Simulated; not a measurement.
# P24 sheet: levels of theory

The task, for P24 sheet: compare levels of theory; the runs are relaxing the atoms and single point.

Method: DFT PBE+D3(BJ), scalar-relativistic, plane waves, PAW, and further levels as typed in the inputs.

**1. Starting point**

Symmetry: Pbcm, No. 57, orthorhombic system. Conventional cell: a = 44.326 Å, b = 4.420 Å, c = 3.314 Å, α = 90.00°, β = 90.00°, γ = 90.00°. P (site symmetry m) is surrounded by 3 P at 2.23 to 2.25 Å.

As a file:

```
P
1.0
     3.31360    0.00000    0.00000
     0.00000    4.42006    0.00000
     0.00000    0.00000   44.32581
P
24
Direct
  0.00000 0.08056 0.22855
  0.00000 0.91944 0.18048
  0.50000 0.58056 0.18048
  0.50000 0.41944 0.22855
  0.50000 0.08056 0.34675
  0.50000 0.91944 0.29867
  0.00000 0.58056 0.29867
  0.00000 0.41944 0.34675
  0.00000 0.08056 0.46494
  0.00000 0.91944 0.41687
  0.50000 0.58056 0.41687
  0.50000 0.41944 0.46494
  0.50000 0.08056 0.58313
  0.50000 0.91944 0.53506
  0.00000 0.58056 0.53506
  0.00000 0.41944 0.58313
  0.00000 0.08056 0.70133
  0.00000 0.91944 0.65325
  0.50000 0.58056 0.65325
  0.50000 0.41944 0.70133
  0.50000 0.08056 0.81952
  0.50000 0.91944 0.77145
  0.00000 0.58056 0.77145
  0.00000 0.41944 0.81952
```

**2. Relaxing the atoms: P24 sheet, no spin**

input.yaml

```yaml
crystal:
  lattice:
    - [3.3136, 0.0, 0.0]
    - [0.0, 4.420063, 0.0]
    - [0.0, 0.0, 44.32580608]
  atoms:
    - { symbol: P, position: [0.0, 0.08056, 0.2285532284] }
    - { symbol: P, position: [0.0, 0.91944, 0.1804817714] }
    - { symbol: P, position: [0.5, 0.58056, 0.1804817714] }
    - { symbol: P, position: [0.5, 0.41944, 0.2285532284] }
    - { symbol: P, position: [0.5, 0.08056, 0.3467462284] }
    - { symbol: P, position: [0.5, 0.91944, 0.2986747714] }
    - { symbol: P, position: [0.0, 0.58056, 0.2986747714] }
    - { symbol: P, position: [0.0, 0.41944, 0.3467462284] }
    - { symbol: P, position: [0.0, 0.08056, 0.4649392285] }
    - { symbol: P, position: [0.0, 0.91944, 0.4168677715] }
    - { symbol: P, position: [0.5, 0.58056, 0.4168677715] }
    - { symbol: P, position: [0.5, 0.41944, 0.4649392285] }
    - { symbol: P, position: [0.5, 0.08056, 0.5831322285] }
    - { symbol: P, position: [0.5, 0.91944, 0.5350607715] }
    - { symbol: P, position: [0.0, 0.58056, 0.5350607715] }
    - { symbol: P, position: [0.0, 0.41944, 0.5831322285] }
    - { symbol: P, position: [0.0, 0.08056, 0.7013252286] }
    - { symbol: P, position: [0.0, 0.91944, 0.6532537716] }
    - { symbol: P, position: [0.5, 0.58056, 0.6532537716] }
    - { symbol: P, position: [0.5, 0.41944, 0.7013252286] }
    - { symbol: P, position: [0.5, 0.08056, 0.8195182286] }
    - { symbol: P, position: [0.5, 0.91944, 0.7714467716] }
    - { symbol: P, position: [0.0, 0.58056, 0.7714467716] }
    - { symbol: P, position: [0.0, 0.41944, 0.8195182286] }
  periodic: [true, true, false]
scf:
  occupations: { method: gaussian, width: 0.02 }
  n_extra_bands: 6
output:
  forces: true
  stress: false
  write_density: true
  write_potential: true
  elf: true
  volumetric_format: npy
kpoints:
  mp_grid: { grid: [12, 9, 1] }
hamiltonian:
  xc: pbe
  dispersion: d3bj
relax:
  f_tol: 0.006
  max_steps: 100
```

Launch:

```bash
dft run input.yaml --threads 8 --pin off --max-ram 24576MiB --backend cpu --events-out ev --progress --plain --runs-dir out
```

What it wrote:

```text
Warning: crystal.periodic: the lattice vector that does not repeat stood 0.000° off the slab's normal, 44.326 Å along it as the deck builds it. The run solves the slab on a vector along the normal, 80.452 Å long, with every atom where it was (on the deck's vector they left 16.00 Å outside them, and the widest stretch free of ions among them is 3.11 Å). A fractional position that the run reports is one of the run's cell, which starts as this one, and not of the deck's: it goes into a deck with that cell's vectors. The slab on that cell runs as it stands in a deck that lists each atom with its symbol and moment, types crystal.periodic and leaves out crystal.checkpoint, crystal.saddle_side, crystal.structure_sha256, crystal.space_group, crystal.setting, crystal.reduce_to_primitive, crystal.supercell, crystal.defects and each atom's wyckoff. Where those keys changed the vectors of the plane, lay the indices of each lattice_plane and lattice_line anew on these rows. Along the normal they count this vector already. An outside_sphere can name other atoms there (type this run's as sites). In the order of the run's atom list the slab is: crystal.lattice: [[3.3136, 0.0, 0.0], [0.0, 4.420063, 0.0], [0.0, 0.0, 80.45161215979485]]; position: [0.0, 0.08056, 0.12592421468067425]; position: [0.0, 0.91944, 0.09943865368616236]; position: [0.5000000000000001, 0.58056, 0.09943865368616236]; position: [0.5000000000000001, 0.41944, 0.12592421468067425]; position: [0.5000000000000001, 0.08056, 0.19104410298828975]; position: [0.5000000000000001, 0.91944, 0.16455854199377787]; position: [0.0, 0.58056, 0.16455854199377787]; position: [0.0, 0.41944, 0.19104410298828975]; position: [0.0, 0.08056, 0.25616399135100143]; position: [0.0, 0.91944, 0.22967843035648958]; position: [0.5000000000000001, 0.58056, 0.22967843035648958]; position: [0.5000000000000001, 0.41944, 0.25616399135100143]; position: [0.5000000000000001, 0.08056, 0.32128387965861693]; position: [0.5000000000000001, 0.91944, 0.2947983186641051]; position: [0.0, 0.58056, 0.2947983186641051]; position: [0.0, 0.41944, 0.32128387965861693]; position: [0.0, 0.08056, 0.3864037680213287]; position: [0.0, 0.91944, 0.35991820702681676]; position: [0.5000000000000001, 0.58056, 0.35991820702681676]; position: [0.5000000000000001, 0.41944, 0.3864037680213287]; position: [0.5000000000000001, 0.08056, 0.4515236563289442]; position: [0.5000000000000001, 0.91944, 0.4250380953344322]; position: [0.0, 0.58056, 0.4250380953344322]; position: [0.0, 0.41944, 0.4515236563289442];
Warning: RAYON_NUM_THREADS=8 ignored (pool sized by the plan → 8); use --threads N
crystal.periodic: the lattice vector that does not repeat stood 0.000° off the slab's normal, 44.326 Å along it as the deck builds it. The run solves the slab on a vector along the normal, 80.452 Å long, with every atom where it was (on the deck's vector they left 16.00 Å outside them, and the widest stretch free of ions among them is 3.11 Å). A fractional position that the run reports is one of the run's cell, which starts as this one, and not of the deck's: it goes into a deck with that cell's vectors. The slab on that cell runs as it stands in a deck that lists each atom with its symbol and moment, types crystal.periodic and leaves out crystal.checkpoint, crystal.saddle_side, crystal.structure_sha256, crystal.space_group, crystal.setting, crystal.reduce_to_primitive, crystal.supercell, crystal.defects and each atom's wyckoff. Where those keys changed the vectors of the plane, lay the indices of each lattice_plane and lattice_line anew on these rows. Along the normal they count this vector already. An outside_sphere can name other atoms there (type this run's as sites). In the order of the run's atom list the slab is: crystal.lattice: [[3.3136, 0.0, 0.0], [0.0, 4.420063, 0.0], [0.0, 0.0, 80.45161215979485]]; position: [0.0, 0.08056, 0.12592421468067425]; position: [0.0, 0.91944, 0.09943865368616236]; position: [0.5000000000000001, 0.58056, 0.09943865368616236]; position: [0.5000000000000001, 0.41944, 0.12592421468067425]; position: [0.5000000000000001, 0.08056, 0.19104410298828975]; position: [0.5000000000000001, 0.91944, 0.16455854199377787]; position: [0.0, 0.58056, 0.16455854199377787]; position: [0.0, 0.41944, 0.19104410298828975]; position: [0.0, 0.08056, 0.25616399135100143]; position: [0.0, 0.91944, 0.22967843035648958]; position: [0.5000000000000001, 0.58056, 0.22967843035648958]; position: [0.5000000000000001, 0.41944, 0.25616399135100143]; position: [0.5000000000000001, 0.08056, 0.32128387965861693]; position: [0.5000000000000001, 0.91944, 0.2947983186641051]; position: [0.0, 0.58056, 0.2947983186641051]; position: [0.0, 0.41944, 0.32128387965861693]; position: [0.0, 0.08056, 0.3864037680213287]; position: [0.0, 0.91944, 0.35991820702681676]; position: [0.5000000000000001, 0.58056, 0.35991820702681676]; position: [0.5000000000000001, 0.41944, 0.3864037680213287]; position: [0.5000000000000001, 0.08056, 0.4515236563289442]; position: [0.5000000000000001, 0.91944, 0.4250380953344322]; position: [0.0, 0.58056, 0.4250380953344322]; position: [0.0, 0.41944, 0.4515236563289442];
scf.n_extra_bands = 6 over 60 filled bands (N_el = 120.0): the run solves 66 bands
Engine: dft, x86_64-unknown-linux-gnu
Pseudopotentials: kind: paw
Pseudopotential: P, paw, valence charge 5, recommended cutoff 420 eV (normal), P.paw
Functional definition: PBE
  parameter kappa = 0.804
  parameter beta = 0.06672455060314922
  exchange = pbe_x(kappa = kappa, mu = beta*pi^2/3)
  correlation = pbe_c(beta = beta)
Crystal: 24 atoms, lattice volume = 1178.320 Å³
Basis set: ecut = 420 eV, 23197 PW (Γ), exchange–correlation on 48×60×1080 points (8 copies of the dense FFT grid, shifted against one another)
Bands: 66, of which v1, the nominal top of the filled ones, is band 60 counted from 1 (59 counted from 0)
Symmetry: 8 space group operations
Space group: Pbcm (ITA 57), of the structure as read, at distance tolerance 1.1e-4 Å
k-points: 35 of 108
Non-local potential: P, projectors of the file, l = 0: 2, l = 1: 2, l = 2: 2
PAW form: soft (Blöchl's): semilocal exchange-correlation on the pseudo side does not see the compensation charge
PAW one-centre angular grid: P, 110 points (default); XC on 64 Gauss nodes
Initial density: superposition of atomic densities (neutral atoms: chi_scale 0, normalization atom), corrected by the library's trained network
Initial wavefunctions: pseudopotential atomic-orbital guess
Functional: x = pbe(κ = 0.804, μ = 0.2195149727645171), c = pbe(β = 0.06672455060314922)
SCF iter   1: F=—  HF=-18144.201584 eV  |F-HF|=—  |Δ(HF+E_count)|=         —  Δρ=1.41e-3  dr2=1.89e-1  ethr=1.77e-3  ⟨swp⟩=14.6  Hψ=18241  notcnv=0
preconditioner: auto → LDOS  [insulator: Δε(μ)=0.020 eV  Ē_g=7.957 eV  σ=0.020 eV  W_gap=0.53  n_scr=108 (ndim 8)  ℏωp=11.8 eV  f_vac=0.597  D(μ)=1.66/eV (n_scr^D=12)  ε∞_Penn≈3.2  β→1.0]
SCF iter   2: F=—  HF=-18144.287756 eV  |F-HF|=—  |Δ(HF+E_count)|=   8.62e-2  Δρ=2.42e-3  dr2=8.49e-1  ethr=1.57e-4  ⟨swp⟩=6.2  Hψ=6392  notcnv=0  defer=47
SCF iter   3: F=—  HF=-18144.194145 eV  |F-HF|=—  |Δ(HF+E_count)|=   9.36e-2  Δρ=6.84e-4  dr2=4.88e-2  ethr=1.57e-4  ⟨swp⟩=6.5  Hψ=5857  notcnv=0  defer=48
SCF iter   4: F=—  HF=-18144.186850 eV  |F-HF|=—  |Δ(HF+E_count)|=   7.30e-3  Δρ=1.51e-4  dr2=1.73e-3  ethr=4.06e-5  ⟨swp⟩=4.9  Hψ=4888  notcnv=0  defer=44
SCF iter   5: F=—  HF=-18144.186690 eV  |F-HF|=—  |Δ(HF+E_count)|=   1.60e-4  Δρ=5.97e-5  dr2=2.35e-4  ethr=1.44e-6  ⟨swp⟩=3.3  Hψ=5553  notcnv=0  defer=39
SCF iter   6: F=—  HF=-18144.186877 eV  |F-HF|=—  |Δ(HF+E_count)|=   1.87e-4  Δρ=1.82e-5  dr2=1.66e-5  ethr=1.96e-7  ⟨swp⟩=2.7  Hψ=4511  notcnv=0  defer=38
SCF iter   7: F=—  HF=-18144.186876 eV  |F-HF|=—  |Δ(HF+E_count)|=   6.67e-7  Δρ=6.50e-6  dr2=3.86e-6  ethr=1.38e-8  ⟨swp⟩=3.1  Hψ=5305  notcnv=0  defer=38
SCF iter   8: F=-18144.186876 eV  HF=-18144.186876 eV  |F-HF|=2.80e-7  |Δ(HF+E_count)|=   2.21e-7  Δρ=2.40e-6  dr2=3.72e-7  ethr=7.50e-10  ⟨swp⟩=16.5  Hψ=29869  notcnv=0
SCF 1 converged in 8 iterations: F = -18144.186876 eV  dr2 = 3.72e-7
relax step   1: F+E_penalty+E_count = -18144.18687599 eV  Δ(F+E_penalty+E_count) = +0.000e0 eV  max|allowed force component| = 1.402e-1 eV/Å  Δτ_max = 0.0000 Å  (8 SCF iters, dr2 threshold 9.00e-7 eV, accepted)
[... from here on, the SCF cycles and remarks between the steps are left out ...]
relax step   2: F+E_penalty+E_count = -18144.20681062 eV  Δ(F+E_penalty+E_count) = -1.993e-2 eV  max|allowed force component| = 6.009e-2 eV/Å  Δτ_max = 0.1945 Å  (8 SCF iters, dr2 threshold 1.23e-6 eV, accepted)
relax step   3: F+E_penalty+E_count = -18144.22623862 eV  Δ(F+E_penalty+E_count) = -1.943e-2 eV  max|allowed force component| = 8.284e-2 eV/Å  Δτ_max = 0.1948 Å  (9 SCF iters, dr2 threshold 2.26e-7 eV, accepted)
relax step   4: F+E_penalty+E_count = -18144.17843438 eV  Δ(F+E_penalty+E_count) = +4.780e-2 eV  max|allowed force component| = 2.327e-1 eV/Å  Δτ_max = 0.1948 Å  (9 SCF iters, dr2 threshold 1.26e-6 eV, rejected (line search))
relax step   5: F+E_penalty+E_count = -18144.23819441 eV  Δ(F+E_penalty+E_count) = -1.196e-2 eV  max|allowed force component| = 6.385e-3 eV/Å  Δτ_max = 0.0513 Å  (9 SCF iters, accepted)
relax step   6: F+E_penalty+E_count = -18144.23865805 eV  Δ(F+E_penalty+E_count) = -4.636e-4 eV  max|allowed force component| = 5.587e-3 eV/Å  Δτ_max = 0.0158 Å  (7 SCF iters, accepted)
relax step   7: F+E_penalty+E_count = -18144.23877888 eV  Δ(F+E_penalty+E_count) = -1.208e-4 eV  max|allowed force component| = 9.103e-3 eV/Å  Δτ_max = 0.0140 Å  (7 SCF iters, accepted)
relax step   8: F+E_penalty+E_count = -18144.23878562 eV  Δ(F+E_penalty+E_count) = -6.739e-6 eV  max|allowed force component| = 8.901e-3 eV/Å  Δτ_max = 0.0013 Å  (5 SCF iters, accepted)
relax step   9: F+E_penalty+E_count = -18144.23879904 eV  Δ(F+E_penalty+E_count) = -1.343e-5 eV  max|allowed force component| = 6.226e-3 eV/Å  Δτ_max = 0.0023 Å  (5 SCF iters, dr2 threshold 7.58e-8 eV, accepted)
relax step  10: F+E_penalty+E_count = -18144.23880591 eV  Δ(F+E_penalty+E_count) = -6.870e-6 eV  max|allowed force component| = 7.429e-4 eV/Å  Δτ_max = 0.0004 Å  (5 SCF iters, accepted)
NSCF: frozen V_eff on 35 k-points
the band table was solved once a step of the walk had ended and its energy, with any forces and stress, was formed, with the checks that follow a solve (14128 applications of the Hamiltonian). They found nothing against the state; the energy, forces and stress were not computed again (output.eigenvalues in the input reference)
SCF converged after 5 iterations
Free energy (F): -18144.238806 eV
Harris-Foulkes:  -18144.238806 eV  (|F-HF|=2.30e-8)
Internal energy: -18144.238442 eV  (E = F + TS)
E sigma→0 (E₀):  -18144.238624 eV
Entropy (-TS):   -0.000364 eV (-0.015 meV/atom)
Fermi energy:    -4.432931 eV
--- Per-component energies (eV) ---
  E_band       = -1349.971316
  E_kinetic    = 1680.742434
  E_local      = -887444.010965  (includes V_loc(G=0)·N_el)
  E_nonlocal   = 813.843679
  E_hartree    = 442616.290850
  E_xc         = -1471.144966
  E_vxc        = -1452.446722  (∫ρ·V_xc dr)
  E_paw        = -13663.845283  (= ΣΔE_a)
  E_vpaw       = -180.644195  (= ΣTr[D̂ρ^β])
  E_aug_tail   = 0.000076  (compensation charges beyond the density's cutoff)
  E_ewald      = 439332.330213
  E_disp       = -8.444481  (pairwise vdW)
  E_smearing   = -0.000364  (= −TS)
  E_closure    = 0.000000  (closes the sum)
  Σ components = -18144.238806   (vs F -18144.238806, Δ=0.00e0)
--- Forces (eV/Å), atoms counted from 1 ---
  atom   1  P     -0.00000000    -0.00074288    -0.00017619
  atom   2  P      0.00000000    -0.00006981     0.00018926
  atom   3  P      0.00000000     0.00006981     0.00018926
  atom   4  P     -0.00000000     0.00074288    -0.00017619
  atom   5  P      0.00000000     0.00005916     0.00026490
  atom   6  P     -0.00000000     0.00063973    -0.00024153
  atom   7  P      0.00000000    -0.00063973    -0.00024153
  atom   8  P     -0.00000000    -0.00005916     0.00026490
  atom   9  P     -0.00000000    -0.00066740     0.00018330
  atom  10  P      0.00000000     0.00007422    -0.00017045
  atom  11  P      0.00000000    -0.00007422    -0.00017045
  atom  12  P      0.00000000     0.00066740     0.00018330
  atom  13  P      0.00000000    -0.00007422     0.00017045
  atom  14  P      0.00000000     0.00066740    -0.00018330
  atom  15  P     -0.00000000    -0.00066740    -0.00018330
  atom  16  P      0.00000000     0.00007422     0.00017045
  atom  17  P      0.00000000    -0.00063973     0.00024153
  atom  18  P     -0.00000000    -0.00005916    -0.00026490
  atom  19  P      0.00000000     0.00005916    -0.00026490
  atom  20  P     -0.00000000     0.00063973     0.00024153
  atom  21  P      0.00000000     0.00006981    -0.00018926
  atom  22  P     -0.00000000     0.00074288     0.00017619
  atom  23  P     -0.00000000    -0.00074288     0.00017619
  atom  24  P      0.00000000    -0.00006981    -0.00018926
  max |Σ_I F_I| component: 8.33e-17 eV/Å
--- Band table (eV; the first three rows and the last of 35) ---
  k-point 0: bands = ["-20.3035", "-20.2579", "-20.1904", "-20.1162", "-20.0566", "-20.0217", "-17.8982", "-17.7815", "-17.6244", "-17.4631", "-17.3340", "-17.2534", "-14.1076", "-14.0759", "-14.0307", "-13.9829", "-13.9479", "-13.9351", "-11.4848", "-11.3552", "-11.1664", "-10.9362", "-10.6834", "-10.4368", "-10.1225", "-10.0675", "-9.9759", "-9.8008", "-9.7664", "-9.5573", "-9.5285", "-9.3864", "-9.3314", "-9.3211", "-9.3178", "-9.1834", "-8.6528", "-8.6170", "-8.5630", "-8.5040", "-8.4579", "-8.4310", "-7.3514", "-7.3091", "-7.1640", "-7.0326", "-6.9632", "-6.9046", "-6.8711", "-6.7808", "-6.7139", "-6.6740", "-6.5275", "-6.1110", "-5.9670", "-5.6677", "-5.2650", "-4.8296", "-4.4418", "-4.3249", "-4.1744", "-4.0478", "-3.7873", "-3.7645", "-3.7295", "-3.7191"]
[... 3 lines left out ...]
  the weakly bound empty levels are not read free of the cell's end (no_gap_told)
--- Relaxed structure (10 steps of the walk, 9 accepted, 0 SCFs on fresh bases) ---
  F+E_penalty+E_count = -18144.23880591 eV   max|allowed force component| = 7.429e-4 eV/Å
  cell:  # Å, volume = 1178.3201 Å³
    - [3.3136, 0.0, 0.0]
    - [0.0, 4.420063, 0.0]
    - [0.0, 0.0, 80.45161215979485]
  atoms:
    - { symbol: P, position: [-2.2558593664452437e-33, 0.08114059061127607, 0.13018511605541302] }
    - { symbol: P, position: [-2.5065104071613826e-34, 0.918050334870982, 0.1036867394234049] }
    - { symbol: P, position: [0.5000000000000002, 0.5819496651290184, 0.1036867394234049] }
    - { symbol: P, position: [0.5000000000000002, 0.4188594093887239, 0.13018511605541302] }
    - { symbol: P, position: [0.5000000000000002, 0.08107624341065553, 0.1936201253567036] }
    - { symbol: P, position: [0.5000000000000002, 0.9188250399977719, 0.16706585784511452] }
    - { symbol: P, position: [-3.6326237784947565e-36, 0.5811749600022282, 0.16706585784511452] }
    - { symbol: P, position: [-1.0207672817570266e-33, 0.41892375658934444, 0.1936201253567036] }
    - { symbol: P, position: [-4.540779723118446e-34, 0.08104197045120036, 0.25706399572296595] }
    - { symbol: P, position: [1.089787133548427e-35, 0.918943329018607, 0.23050267900357183] }
    - { symbol: P, position: [0.5000000000000002, 0.5810566709813932, 0.23050267900357183] }
    - { symbol: P, position: [0.5000000000000002, 0.41895802954879957, 0.25706399572296595] }
    - { symbol: P, position: [0.5000000000000002, 0.0810566709813932, 0.32045963101153474] }
    - { symbol: P, position: [0.5000000000000002, 0.9189580295487997, 0.29389831429214064] }
    - { symbol: P, position: [4.758737149828131e-34, 0.5810419704512002, 0.29389831429214064] }
    - { symbol: P, position: [1.1733374804538063e-33, 0.4189433290186068, 0.32045963101153474] }
    - { symbol: P, position: [9.84441043972079e-34, 0.08117496000222828, 0.38389645216999213] }
    - { symbol: P, position: [8.391360928322887e-34, 0.9189237565893444, 0.357342184658403] }
    - { symbol: P, position: [0.5000000000000002, 0.5810762434106553, 0.357342184658403] }
    - { symbol: P, position: [0.5000000000000002, 0.41882503999777165, 0.3838964521699921] }
    - { symbol: P, position: [0.5000000000000002, 0.08194966512901823, 0.44727557059170175] }
    - { symbol: P, position: [0.5000000000000002, 0.918859409388724, 0.4207771939596935] }
    - { symbol: P, position: [1.7545572850129674e-33, 0.581140590611276, 0.4207771939596935] }
    - { symbol: P, position: [1.6092523338731773e-33, 0.41805033487098187, 0.44727557059170175] }
```

Wall time 2.2 min (8 threads of Intel Xeon 6975P-C (Granite Rapids), shared host); peak memory 5.2 GiB.

The steps of the relaxation:

| step | E - E(step 1) (eV/cell) | largest force component (eV/Å) |
| --- | --- | --- |
| 1 | 0.0000 | 0.1402 |
| 2 | -0.0199 | 0.0601 |
| 3 | -0.0394 | 0.0828 |
| 4 | 0.0084 | 0.2327 |
| 5 | -0.0513 | 0.0064 |
| 6 | -0.0518 | 0.0056 |
| 7 | -0.0519 | 0.0091 |
| 8 | -0.0519 | 0.0089 |
| 9 | -0.0519 | 0.0062 |
| 10 | -0.0519 | 0.0007 |

Step 1 is the start. Step 4 was tried and not accepted.

Density in a lattice plane of the grid's cell (edges 4.42 and 80.45 Å, at 0.000 of the third edge), which holds P.

Ten even steps from ' ' (0.00 e/Å³) to '@' (0.79 e/Å³):
```
            
            
            
            
            
            
            
            
            
            
..==++**--  
::..        
@@::    ::##
..  --@@##--
@@##--    --
  ::##@@--  
..    ....  
##--  ..--++
            
            
```
Columns run along the first of these edges and rows up along the second, over one cell in 6 and 20 even steps from the bottom left corner. Atoms in the plane (fractional): P at (0.08, 0.13), P at (0.92, 0.10), P at (0.58, 0.17), P at (0.42, 0.19), P at (0.08, 0.26), P at (0.92, 0.23), P at (0.58, 0.29), P at (0.42, 0.32), P at (0.08, 0.38), P at (0.92, 0.36), P at (0.58, 0.42), P at (0.42, 0.45).

ELF in the same plane.

Values, 12 rows by 6 columns:
```
0.00 0.00 0.00 0.00 0.00 0.00
0.00 0.00 0.00 0.00 0.00 0.00
0.00 0.00 0.00 0.00 0.00 0.00
0.00 0.00 0.00 0.00 0.00 0.00
0.00 0.00 0.00 0.00 0.00 0.00
0.00 0.00 0.00 0.00 0.00 0.00
0.08 0.06 0.87 0.68 0.21 0.40
0.05 0.11 0.69 0.92 0.48 0.04
0.81 0.48 0.43 0.07 0.05 0.58
0.10 0.06 0.82 0.22 0.08 0.50
0.83 0.39 0.01 0.01 0.04 0.44
0.00 0.00 0.00 0.00 0.00 0.00
```
Columns run along the first of these edges and rows up along the second, over one cell in 6 and 12 even steps from the bottom left corner. Atoms in the plane (fractional): P at (0.08, 0.13), P at (0.92, 0.10), P at (0.58, 0.17), P at (0.42, 0.19), P at (0.08, 0.26), P at (0.92, 0.23), P at (0.58, 0.29), P at (0.42, 0.32), P at (0.08, 0.38), P at (0.92, 0.36), P at (0.58, 0.42), P at (0.42, 0.45).

Both are smooth fields of the valence electrons: close to the nuclei they are not physical.

Outside the cores ELF peaks at 0.98 beside P, off the lines to its neighbours, 0.9 Å from P; 0.89 on the P–P line, 0.9 Å from P.

(Part 1 of 2 ends here.)
